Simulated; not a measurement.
# ScAl: one candidate of a structure search, part 3 of 3

The task: take a trial cell of ScAl to zero force and stress.

DFT PBE, scalar-relativistic, plane waves, PAW.

## Step 4: Spin check on a coarse mesh

input.yaml

```yaml
crystal:
  lattice:
    - [3.2098876613, 0.0, 0.0]
    - [-1.6049438306, 2.779844258, 0.0]
    - [0.0, 0.0, 9.4387030541]
  atoms:
    - { symbol: Sc, position: [0.0, 0.0, 0.0], spin: 1.0 }
    - { symbol: Sc, position: [0.0, 0.0, 0.5], spin: 1.0 }
    - { symbol: Al, position: [0.3333333333, 0.6666666667, 0.25] }
    - { symbol: Al, position: [0.6666666667, 0.3333333333, 0.75] }
basis:
  ecutwfc: 420
kpoints:
  mp_grid: { grid: [6, 6, 2] }
hamiltonian:
  xc: pbe
scf:
  occupations: { method: gaussian, width: 0.1 }
  lower_state_search: "off"
output:
  forces: true
  stress: true
  eigenvalues: true
  populations: true
magnetization:
  spin_polarized: true
```

Launch:

```
dft run input.yaml --threads 1 --pin off --max-ram 2560MiB --backend cpu --events-out ev --progress --plain --runs-dir out
```

Log, shortened:

```text
[...]
SCF converged after 21 iterations
Magnetization: 0.0000 μB (14.0000 up, 14.0000 down)
Absolute magnetization: 0.0000 μB (∫|ρ↑−ρ↓|, with the PAW one-centre terms)
Spin contamination: 0.0000 ħ² per cell (⟨S²⟩ above its minimum at these occupations)
[...]
  k-point 0 ↑: bands = ["-41.1910", "-41.1908", "-19.8423", "-19.8348", "-19.6328", "-19.6328", "-19.6327", "-19.6327", "0.3487", "1.3046", "3.6622", "6.6964", "7.2074", "8.9237", "9.8885", "9.8885", "9.9413", "9.9413", "11.0703"]
[...]
--- Löwdin populations: 4 sites ---
  site symbol       q [e]    m [muB]
     0     Sc     10.4161     0.0000
     1     Sc     10.4161     0.0000
     2     Al      3.4819     0.0000
     3     Al      3.4819     0.0000
  spilling = 0.007286 (of n_electrons = 28.000000)
```

Run time: 9.2 s. Hardware: 1 thread of Intel Xeon Platinum 8259CL at 2.50GHz (Skylake/Cascade Lake), shared host; peak memory 0.4 GiB.

Per atom:

| atom | Löwdin electrons |
| --- | --- |
| Sc1 | 10.42 |
| Sc2 | 10.42 |
| Al3 | 3.48 |
| Al4 | 3.48 |

The Löwdin counts miss 0.20 of the 28 electrons, which the atomic orbitals do not span, so they are no charges.

The same cell is solved with trial moments on Sc. The largest site moment that stays is 0.00 μB and the cell's total 0.00 μB. The workflow keeps spin only above 0.25 μB on a site, so the next run goes without spin.

## Step 5: Final relaxation

The end of the coarse run is made exact in the group found at a tolerance of 0.06 Å and reduced to its primitive cell.

input.yaml

```yaml
crystal:
  lattice:
    - [3.2098876613, 0.0, 0.0]
    - [-1.6049438306, 2.779844258, 0.0]
    - [0.0, 0.0, 9.4387030541]
  atoms:
    - { symbol: Sc, position: [0.0, 0.0, 0.0] }
    - { symbol: Sc, position: [0.0, 0.0, 0.5] }
    - { symbol: Al, position: [0.3333333333, 0.6666666667, 0.25] }
    - { symbol: Al, position: [0.6666666667, 0.3333333333, 0.75] }
basis:
  ecutwfc: 420
kpoints:
  mp_grid: { grid: [18, 18, 6] }
hamiltonian:
  xc: pbe
scf:
  occupations: { method: gaussian, width: 0.1 }
output:
  forces: true
  stress: true
  eigenvalues: true
  write_density: true
  write_potential: true
  elf: true
  volumetric_format: npy
relax:
  adjacent_minimum: "off"
  f_tol: 0.01
  max_steps: 80
  cell: { stress_tol: 0.05 }
```

Launch:

```
dft run input.yaml --threads 1 --pin off --max-ram 2560MiB --backend cpu --events-out ev --progress --plain --runs-dir out
```

Log, shortened:

```text
Warning: RAYON_NUM_THREADS=1 ignored (pool sized by the plan → 1); use --threads N
[...]
Pseudopotentials: kind: paw
Pseudopotential: Sc, paw, valence charge 11, recommended cutoff 420 eV (normal), Sc.paw
Pseudopotential: Al, paw, valence charge 3, recommended cutoff 420 eV (normal), Al.paw
Functional definition: PBE
[...]
Crystal: 4 atoms, lattice volume = 84.221 Å³
[...]
  cell:  # Å, volume = 84.2084 Å³
    - [3.2193604264828255, -2.8952605837449603e-11, 0.0]
    - [-1.6096802132163388, 2.7880479132869076, 0.0]
    - [0.0, 0.0, 9.381782151595399]
  atoms:
    - { symbol: Sc, position: [6.511070548642247e-36, -8.619647225972187e-35, 0.0] }
    - { symbol: Sc, position: [1.9027012945363884e-35, -9.178954528953115e-35, 0.5] }
    - { symbol: Al, position: [0.33333333333333337, 0.6666666666666667, 0.25] }
    - { symbol: Al, position: [0.6666666666666667, 0.33333333333333337, 0.75] }
```

It took 89 s on 1 thread of Intel Xeon Platinum 8259CL at 2.50GHz (Skylake/Cascade Lake), shared host; peak memory 0.55 GiB.

Step by step:

| step | E - E(step 1) (eV/cell) | largest force component (eV/Å) | pressure (GPa) | volume (Å³) |
| --- | --- | --- | --- | --- |
| 1 | 0.0000 | 0.0000 | -0.17 | 84.22 |
| 2 | -0.0009 | 0.0000 | 0.18 | 83.95 |
| 3 | -0.0010 | 0.0000 | -0.04 | 84.28 |
| 4 | -0.0010 | 0.0000 | 0.00 | 84.21 |
| 5 | -0.0010 | 0.0000 | 0.00 | 84.21 |

Step 1 is the start. Step 5 repeats the geometry before it on a plane-wave basis chosen anew for that cell, so its energy need not be comparable with the rows above.

|  | before | after | change |
| --- | --- | --- | --- |
| a (Å) | 3.210 | 3.219 | +0.3 % |
| b (Å) | 3.210 | 3.219 | +0.3 % |
| c (Å) | 9.439 | 9.382 | -0.6 % |
| volume (Å³/atom) | 21.06 | 21.05 | 0.0 % |
| shortest distance (Å) | 3.000 | 2.993 | -0.3 % |
| space group (0.01 Å) | P6_3/mmc | P6_3/mmc | same |

Forces and stress were held to the start's 24 operations: a distortion of lower symmetry was not tested.

Density in a lattice plane of the grid's cell (edges 3.22 and 9.38 Å, at 1.000 of the third edge), which holds Sc.

Ten even steps from '0' (0.12 e/Å³) to '9' (7.41 e/Å³):
```
63000003
00000000
00000000
00000000
00000000
00000000
00000000
00000000
63000003
97100017
63000003
00000000
00000000
00000000
00000000
00000000
00000000
00000000
63000003
97100017
```
Columns run along the first of these edges and rows up along the second, over one cell in 8 and 20 even steps from the bottom left corner. Atoms in the plane (fractional): Sc at (0.00, 0.00), Sc at (0.00, 0.50).

ELF in the same plane.

Ten even steps from ' ' (0.00) to '@' (0.73):
```
%%@@==..==..==@@
==::..++%%++..::
::::++%%@@%%++::
**####%%%%%%####
##%%%%##**##%%%%
**####%%%%%%####
::::++%%@@%%++::
==::..++%%++..::
@@@@==..==..==@@
  %%##..--..##%%
@@@@==..==..==@@
==::..++%%++..::
::::++%%@@%%++::
**####%%%%%%####
##%%%%##**##%%%%
**####%%%%%%####
::::++%%@@%%++::
==::..++%%++..::
%%@@==..==..==@@
  ####..::..####
```
Columns run along the first of these edges and rows up along the second, over one cell in 8 and 20 even steps from the bottom left corner. Atoms in the plane (fractional): Sc at (0.00, 0.00), Sc at (0.00, 0.50).

Both are smooth fields of the valence electrons: close to the nuclei they are not physical.

The highest ELF values outside the cores: 0.91 beside Al, off the lines to its neighbours, 1.2 Å from Al; 0.66 on the Al–Al line, 1.1 Å from Al.

## Step 6: Results

This closing draws on all 3 parts. Changes of volume or cell count from the first structure of part 1.

```
                              quantity                                                                       value
symmetry at the end (tolerance 0.05 Å)                                              space group P6_3/mmc (No. 194)
                     conventional cell  a = 3.219 Å, b = 3.219 Å, c = 9.382 Å, α = 90.00°, β = 90.00°, γ = 120.00°
                                volume                                                               21.05 Å³/atom
              energy over the elements                                                               -0.19 eV/atom
                       gap on the mesh                                                                none (metal)
```

The space group P6_3/mmc (No. 194) is kept, and the volume per atom grows by 38.7 % from the first guess. It lies below the elements, which doesn't yet make it stable: competing phases were not computed in this session. No finished test with a distortion of lower symmetry is shown, so the end may be a saddle point. Other magnetic orders were not searched.
